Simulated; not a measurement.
# Monolayer Ta2CCl2 (M2XT2-fcc type, a generated structure): simulated STM

Aim: relax monolayer Ta2CCl2 (M2XT2-fcc type, a generated structure), then simulate its STM images at several biases.

Computed with an electronic-structure code (DFT PBE+D3(BJ), scalar-relativistic, plane waves, PAW, unless a step's input says otherwise).

### 1 Starting point

Symmetry: P-3m1, No. 164, trigonal system. Conventional cell: a = 3.252 Å, b = 3.252 Å, c = 26.173 Å, α = 90.00°, β = 90.00°, γ = 120.00°. Ta (site symmetry 3m) has 3 C at 2.29 Å and 3 Cl at 2.58 Å as nearest neighbours. C (site symmetry -3m) is surrounded by 6 Ta at 2.29 Å. Around Cl (site symmetry 3m) lie 3 Ta at 2.58 Å.

Structure file:

```xyz
5
Lattice="3.2518 0.0000 0.0000 -1.6259 2.8161 0.0000 0.0000 0.0000 26.1734" Properties=species:S:1:pos:R:3 pbc="T T T"
Ta    0.0000    1.8774   14.3980
Ta    1.6259    0.9387   11.7755
C     0.0000    0.0000   13.0867
Cl    1.6259    0.9387   16.1734
Cl    0.0000    1.8774   10.0000
```

Free-standing sheet.

### 2 Relaxing the sheet and its cell in the plane

Contents of input.yaml:

```yaml
crystal:
  lattice:
    - [3.2518, 0.0, 0.0]
    - [-1.6259, 2.81614141, 0.0]
    - [0.0, 0.0, 26.1734473716]
  atoms:
    - { symbol: Ta, position: [0.33333333, 0.66666667, 0.5500983246] }
    - { symbol: Ta, position: [0.66666667, 0.33333333, 0.4499016754] }
    - { symbol: C, position: [0.0, 0.0, 0.5] }
    - { symbol: Cl, position: [0.66666667, 0.33333333, 0.6179334018] }
    - { symbol: Cl, position: [0.33333333, 0.66666667, 0.3820665982] }
basis:
  ecutwfc: 420.0
  fft_grid_basis: typed
kpoints:
  mp_grid: { grid: [12, 12, 1] }
hamiltonian:
  xc: pbe
  dispersion: d3bj
  pseudopotentials: { kind: paw }
scf:
  occupations: { method: gaussian, width: 0.05 }
output:
  forces: true
  eigenvalues: true
  stress: true
efield:
  axis: 3
  dipole_correction: true
  ramp_width: 0.04
relax:
  adjacent_minimum: "off"
  f_tol: 0.02
  max_steps: 60
  cell: { fix: [c, alpha, beta], stress_tol: 0.05 }
```

Run with:

```
$ dft run input.yaml --threads 1 --pin off --max-ram 2211MiB --backend cpu --events-out ev --progress --plain --runs-dir out
```

What it wrote:

```text
Warning: RAYON_NUM_THREADS=1 ignored (pool sized by the plan → 1); use --threads N
Engine: dft, aarch64-unknown-linux-gnu
Pseudopotentials: kind: paw
Pseudopotential: Ta, paw, valence charge 13, recommended cutoff 420 eV (normal), Ta.paw
Pseudopotential: C, paw, valence charge 4, recommended cutoff 420 eV (normal), C.paw
Pseudopotential: Cl, paw, valence charge 7, recommended cutoff 420 eV (normal), Cl.paw
Functional definition: PBE
  parameter kappa = 0.804
  parameter beta = 0.06672455060314922
  exchange = pbe_x(kappa = kappa, mu = beta*pi^2/3)
  correlation = pbe_c(beta = beta)
Crystal: 5 atoms, lattice volume = 239.684 Å³
Basis set: ecut = 420 eV, 4779 PW (Γ), exchange–correlation on 48×48×360 points (8 copies of the dense FFT grid, shifted against one another)
Bands: 27, of which v1, the nominal top of the filled ones, is band 22 counted from 1 (21 counted from 0)
Symmetry: 6 space group operations
k-points: 19 of 144 (time reversal used)
Non-local potential: Ta, projectors of the file, l = 0: 3, l = 1: 2, l = 2: 2, l = 3: 1
Non-local potential: C, projectors of the file, l = 0: 2, l = 1: 2, l = 2: 1
Non-local potential: Cl, projectors of the file, l = 0: 2, l = 1: 2, l = 2: 2
PAW form: soft (Blöchl's): semilocal exchange-correlation on the pseudo side does not see the compensation charge
PAW one-centre angular grid: Ta, 590 points (default); XC on 64 Gauss nodes
PAW one-centre angular grid: C, 110 points (default); XC on 64 Gauss nodes
PAW one-centre angular grid: Cl, 110 points (default); XC on 64 Gauss nodes
Initial density: superposition of atomic densities (neutral atoms: chi_scale 0, normalization atom), corrected by the library's trained network
Initial wavefunctions: pseudopotential atomic-orbital guess
Functional: x = pbe(κ = 0.804, μ = 0.2195149727645171), c = pbe(β = 0.06672455060314922)
SCF iter   1: F=—  HF=-22279.447069 eV  |F-HF|=—  |Δ(HF+E_count)|=         —  Δρ=4.38e-3  dr2=3.90e-1  ethr=1.77e-3  p=0.000 e·Å  D=8.07e-15 V/Å  ΔV_dip=-0.00 eV  dr2_dipole=7.60e-8  V_vac-E_F(+/−)=4.42/4.42 eV  ⟨swp⟩=7.9  Hψ=2698  notcnv=0
efield: sawtooth ramp at fractional position 0.9800 (placed from the atoms, in the widest stretch of the axis that holds none; the zero of the levels goes with the place), width 0.0400; the density the first Hamiltonian is built on has a dipole p = 0.000 e·Å; the dipole correction subtracts the counter field D = 8.07e-15 V/Å, which shifts the + side's vacuum level by -0.00 eV against the − side's; the planar-averaged density in the ramp window peaks in size at 2.1e-6 e/Å³
preconditioner: auto → LDOS  [metal: Δε(μ)=0.023 eV  Ē_g=8.816 eV  σ=0.050 eV  W_gap=0.25  n_scr=16 (ndim 8)  ℏωp=12.7 eV  f_vac=0.639  D(μ)=3.53/eV (n_scr^D=12)  β→1.0]
SCF iter   2: F=—  HF=-22279.391724 eV  |F-HF|=—  |Δ(HF+E_count)|=   5.53e-2  Δρ=2.03e-3  dr2=2.39e-2  ethr=8.87e-4  p=-0.000 e·Å  D=-1.57e-5 V/Å  ΔV_dip=0.00 eV  dr2_dipole=2.63e-8  V_vac-E_F(+/−)=3.48/3.48 eV  ⟨swp⟩=2.2  Hψ=806  notcnv=0  defer=8
SCF iter   3: F=—  HF=-22279.387670 eV  |F-HF|=—  |Δ(HF+E_count)|=   4.05e-3  Δρ=1.19e-3  dr2=8.70e-3  ethr=5.44e-5  p=-0.000 e·Å  D=-7.73e-6 V/Å  ΔV_dip=0.00 eV  dr2_dipole=1.48e-8  V_vac-E_F(+/−)=3.40/3.40 eV  ⟨swp⟩=2.2  Hψ=897  notcnv=0  defer=9
SCF iter   4: F=—  HF=-22279.386644 eV  |F-HF|=—  |Δ(HF+E_count)|=   1.03e-3  Δρ=4.14e-4  dr2=5.95e-4  ethr=1.98e-5  p=-0.000 e·Å  D=-4.37e-6 V/Å  ΔV_dip=0.00 eV  dr2_dipole=7.85e-11  V_vac-E_F(+/−)=3.31/3.31 eV  ⟨swp⟩=2.0  Hψ=723  notcnv=0  defer=9
SCF iter   5: F=—  HF=-22279.386503 eV  |F-HF|=—  |Δ(HF+E_count)|=   1.42e-4  Δρ=1.00e-4  dr2=2.69e-5  ethr=1.35e-6  p=-0.000 e·Å  D=-2.21e-6 V/Å  ΔV_dip=0.00 eV  dr2_dipole=3.39e-11  V_vac-E_F(+/−)=3.32/3.32 eV  ⟨swp⟩=3.5  Hψ=1111  notcnv=0  defer=9
SCF iter   6: F=—  HF=-22279.386450 eV  |F-HF|=—  |Δ(HF+E_count)|=   5.28e-5  Δρ=2.58e-5  dr2=1.51e-6  ethr=6.12e-8  p=-0.000 e·Å  D=-8.33e-7 V/Å  ΔV_dip=0.00 eV  dr2_dipole=3.72e-11  V_vac-E_F(+/−)=3.33/3.33 eV  ⟨swp⟩=2.7  Hψ=970  notcnv=0  defer=9
iter 7 did not close the SCF: its close was put off until two iterations running show no level that it waits for move by more than its bar (scf_convergence_deferred on its scf_iter line)
SCF iter   7: F=-22279.386452 eV  HF=-22279.386452 eV  |F-HF|=1.92e-7  |Δ(HF+E_count)|=   2.11e-6  Δρ=6.14e-6  dr2=7.45e-8  ethr=2.27e-10  p=-0.000 e·Å  D=-2.42e-7 V/Å  ΔV_dip=0.00 eV  dr2_dipole=1.51e-13  V_vac-E_F(+/−)=3.33/3.33 eV  ⟨swp⟩=9.2  Hψ=3167  notcnv=0
iter 8 did not close the SCF: its close was put off until two iterations running show no level that it waits for move by more than its bar (scf_convergence_deferred on its scf_iter line)
SCF iter   8: F=-22279.386452 eV  HF=-22279.386452 eV  |F-HF|=3.35e-8  |Δ(HF+E_count)|=   1.90e-7  Δρ=1.28e-6  dr2=2.66e-9  ethr=1.69e-10  p=-0.000 e·Å  D=-1.11e-7 V/Å  ΔV_dip=0.00 eV  dr2_dipole=1.68e-13  V_vac-E_F(+/−)=3.33/3.33 eV  ⟨swp⟩=3.0  Hψ=2102  notcnv=0
SCF iter   9: F=-22279.386452 eV  HF=-22279.386452 eV  |F-HF|=3.16e-9  |Δ(HF+E_count)|=   3.10e-8  Δρ=2.84e-7  dr2=1.58e-10  ethr=6.06e-12  p=-0.000 e·Å  D=-3.07e-8 V/Å  ΔV_dip=0.00 eV  dr2_dipole=4.81e-15  V_vac-E_F(+/−)=3.33/3.33 eV  ⟨swp⟩=1.7  Hψ=1594  notcnv=0
SCF 1 converged in 9 iterations: F = -22279.386452 eV  dr2 = 1.58e-10
relax step   1: F+E_penalty+E_count = -22279.38645206 eV  Δ(F+E_penalty+E_count) = +0.000e0 eV  max|allowed force component| = 3.876e0 eV/Å  Δτ_max = 0.0000 Å  P = -3.891 GPa  Ω = 239.684 Å³  fix = [c, alpha, beta]  reactions: c -5.168 GPa  (9 SCF iters, dr2 threshold 1.00e-7 eV, accepted)
[... from here on, the SCF cycles and remarks between the steps are left out ...]
relax step   2: F+E_penalty+E_count = -22280.40159349 eV  Δ(F+E_penalty+E_count) = -1.015e0 eV  max|allowed force component| = 7.396e-1 eV/Å  Δτ_max = 0.1947 Å  P = -0.402 GPa  Ω = 235.552 Å³  energy of the carried Pulay correction = +7.770e-4 eV  fix = [c, alpha, beta]  reactions: c -2.753 GPa  (7 SCF iters, dr2 threshold 5.00e-7 eV, accepted)
relax step   3: F+E_penalty+E_count = -22280.48759987 eV  Δ(F+E_penalty+E_count) = -8.601e-2 eV  max|allowed force component| = 9.578e-1 eV/Å  Δτ_max = 0.1918 Å  P = +0.828 GPa  Ω = 246.853 Å³  energy of the carried Pulay correction = -1.317e-3 eV  fix = [c, alpha, beta]  reactions: c +1.303 GPa  (7 SCF iters, dr2 threshold 5.00e-7 eV, accepted)
relax step   4: F+E_penalty+E_count = -22280.51689551 eV  Δ(F+E_penalty+E_count) = -2.930e-2 eV  max|allowed force component| = 3.909e-1 eV/Å  Δτ_max = 0.0460 Å  P = -0.280 GPa  Ω = 246.020 Å³  energy of the carried Pulay correction = -1.166e-3 eV  fix = [c, alpha, beta]  reactions: c -0.079 GPa  (6 SCF iters, dr2 threshold 5.00e-7 eV, accepted)
relax step   5: F+E_penalty+E_count = -22280.52260183 eV  Δ(F+E_penalty+E_count) = -5.706e-3 eV  max|allowed force component| = 4.674e-2 eV/Å  Δτ_max = 0.0131 Å  P = +0.012 GPa  Ω = 244.499 Å³  energy of the carried Pulay correction = -8.888e-4 eV  fix = [c, alpha, beta]  reactions: c +0.008 GPa  (5 SCF iters, dr2 threshold 5.00e-7 eV, accepted)
relax step   6: F+E_penalty+E_count = -22280.52267050 eV  Δ(F+E_penalty+E_count) = -6.867e-5 eV  max|allowed force component| = 4.897e-3 eV/Å  Δτ_max = 0.0014 Å  P = -0.002 GPa  Ω = 244.440 Å³  energy of the carried Pulay correction = -8.779e-4 eV  fix = [c, alpha, beta]  reactions: c -0.013 GPa  (4 SCF iters, dr2 threshold 1.37e-7 eV, accepted)
relax step   7: F+E_penalty+E_count = -22280.52374265 eV  Δ(F+E_penalty+E_count) = -1.072e-3 eV  max|allowed force component| = 5.243e-3 eV/Å  Δτ_max = 0.0000 Å  P = +0.007 GPa  Ω = 244.440 Å³  fix = [c, alpha, beta]  reactions: c -0.008 GPa  stress off target by 1.41e-2 GPa on what of the cell is left free  SCF on the basis re-selected at this cell (its energy is not comparable with the rows above)  (6 SCF iters)
basis re-selected at this cell: Δ(F+E_penalty+E_count) = -1.072e-3 eV, ΔP = +0.009 GPa vs the last step (what re-selecting the basis moved, of the pressure what is left beyond the Pulay correction that the steps carried, after the strain that the cell walked since its last selection, with what the two solves' SCF thresholds leave and, on support functions, any second-order correction that the steps lacked; it is no measure of the basis error at this ecutwfc). This SCF's stress stands 1.41e-2 GPa from its target on what of the cell is left free (relax.cell.stress_tol is 5.00e-2 GPa) and its largest allowed force component is 5.24e-3 eV/Å (relax.f_tol is 2.00e-2 eV/Å): within both
SCF converged after 6 iterations
Free energy (F): -22280.523743 eV
Harris-Foulkes:  -22280.523743 eV  (|F-HF|=1.02e-10)
Internal energy: -22280.520663 eV  (E = F + TS)
E sigma→0 (E₀):  -22280.522203 eV
Entropy (-TS):   -0.003080 eV (-0.616 meV/atom)
Fermi energy:    2.209689 eV
Dipole field:    D = 0.000000 V/Å  (p = 0.000000 e·Å, saw-weighted, corrected)
Work function:   Φ+ = 3.5664 eV   Φ− = 3.5665 eV
Levels:          The Fermi level and band energies are counted from a zero that moves with the ramp; work functions are not
--- Per-component energies (eV) ---
  E_band       = -820.215601
  E_kinetic    = 1149.669501
  E_local      = -47830.542493  (includes V_loc(G=0)·N_el)
  E_nonlocal   = 113.651560
  E_hartree    = 23344.860460
  E_xc         = -701.764502
  E_vxc        = -715.239546  (∫ρ·V_xc dr)
  E_paw        = -18211.712092  (= ΣΔE_a)
  E_vpaw       = -227.475829  (= ΣTr[D̂ρ^β])
  E_aug_tail   = 0.000467  (compensation charges beyond the density's cutoff)
  E_efield     = 0.000000  (sawtooth field / dipole correction)
  E_vefield    = 0.000000  (∫n·V_field dr)
  E_ewald      = 19856.872122
  E_disp       = -1.555686  (pairwise vdW)
  E_smearing   = -0.003080  (= −TS)
  E_closure    = 0.000000  (closes the sum)
  Σ components = -22280.523743   (vs F -22280.523743, Δ=0.00e0)
--- Forces (eV/Å), atoms counted from 1 ---
  atom   1  Ta     0.00000000     0.00000000    -0.00524320
  atom   2  Ta     0.00000000    -0.00000000     0.00524343
  atom   3  C     -0.00000000    -0.00000000     0.00000007
  atom   4  Cl     0.00000000    -0.00000000     0.00087417
  atom   5  Cl     0.00000000    -0.00000000    -0.00087445
  max |Σ_I F_I| component: 1.67e-8 eV/Å
--- Stress (GPa, compression-positive) ---
        0.014051      -0.000000       0.000000
        0.000000       0.014051       0.000000
        0.000000      -0.000000      -0.007507
  P = ⅓ Tr σ = 0.0069 GPa (0.069 kbar)
--- Band table (eV; the first three rows and the last of 19) ---
  k-point 0: bands = ["-66.8888", "-66.8125", "-33.8504", "-33.3400", "-33.3400", "-33.1950", "-33.1950", "-33.1945", "-16.1697", "-16.0659", "-11.2062", "-6.4266", "-4.3139", "-3.9564", "-3.9564", "-2.9984", "-2.3384", "-2.3384", "-1.5408", "-1.5408", "0.3640", "0.3640", "1.6943", "3.2886", "3.2886", "3.3642", "3.9903"]
[... 3 lines left out ...]
--- Relaxed structure (6 steps of the walk, 6 accepted, 1 SCFs on fresh bases) ---
  F+E_penalty+E_count = -22280.52374265 eV   max|allowed force component| = 5.243e-3 eV/Å   (the final SCF, on the basis selected at the relaxed cell)
  cell:  # Å, volume = 244.4398 Å³
    - [3.2839021552481333, 2.1508491911280317e-33, -4.499148835914388e-81]
    - [-1.6419510776240667, 2.8439426899873532, 8.61553318923432e-81]
    - [-3.621324658113467e-80, 5.916573874327809e-80, 26.1734473716]
  atoms:
    - { symbol: Ta, position: [0.33333333333333326, 0.6666666666666665, 0.541092051987728] }
    - { symbol: Ta, position: [0.6666666666666665, 0.33333333333333326, 0.4589079475686109] }
    - { symbol: C, position: [-2.393839065960095e-25, -5.623966130237817e-31, 0.49999999976800524] }
    - { symbol: Cl, position: [0.6666666666666665, 0.33333333333333326, 0.6103412632742125] }
    - { symbol: Cl, position: [0.33333333333333326, 0.6666666666666665, 0.3896587374014429] }
```

Wall time 2.7 min (1 thread of Arm Neoverse N1, shared host); peak memory 0.48 GiB.

Step by step:

| step | E - E(step 1) (eV/cell) | largest force component (eV/Å) |
| --- | --- | --- |
| 1 | 0.0000 | 3.8757 |
| 2 | -1.0151 | 0.7396 |
| 3 | -1.1011 | 0.9578 |
| 4 | -1.1304 | 0.3909 |
| 5 | -1.1362 | 0.0467 |
| 6 | -1.1362 | 0.0049 |
| 7 | -1.1373 | 0.0052 |

Step 1 is the start. Step 7 repeats the geometry before it on a plane-wave basis chosen anew for that cell, so its energy need not be comparable with the rows above.

|  | before | after | change |
| --- | --- | --- | --- |
| a (Å) | 3.252 | 3.284 | +1.0 % |
| b (Å) | 3.252 | 3.284 | +1.0 % |
| γ (°) | 120.00 | 120.00 | +0.0 % |
| thickness between outer atoms (Å) | 6.173 | 5.776 | -6.4 % |

A dipole layer in the vacuum cancels the field that periodic copies would set up if the slab's two faces differ.

Read from this run: work function 3.57 eV.

### 3 The cell for the images

Clean surface before relaxation. Its planes from the bottom up:

| plane | atoms per cell | height over the lowest (Å) |
| --- | --- | --- |
| 1 | Cl | 0.00 |
| 2 | Ta | 1.81 |
| 3 | C | 2.89 |
| 4 | Ta | 3.96 |
| 5 | Cl | 5.78 |

(Continued in part 2 of 3.)
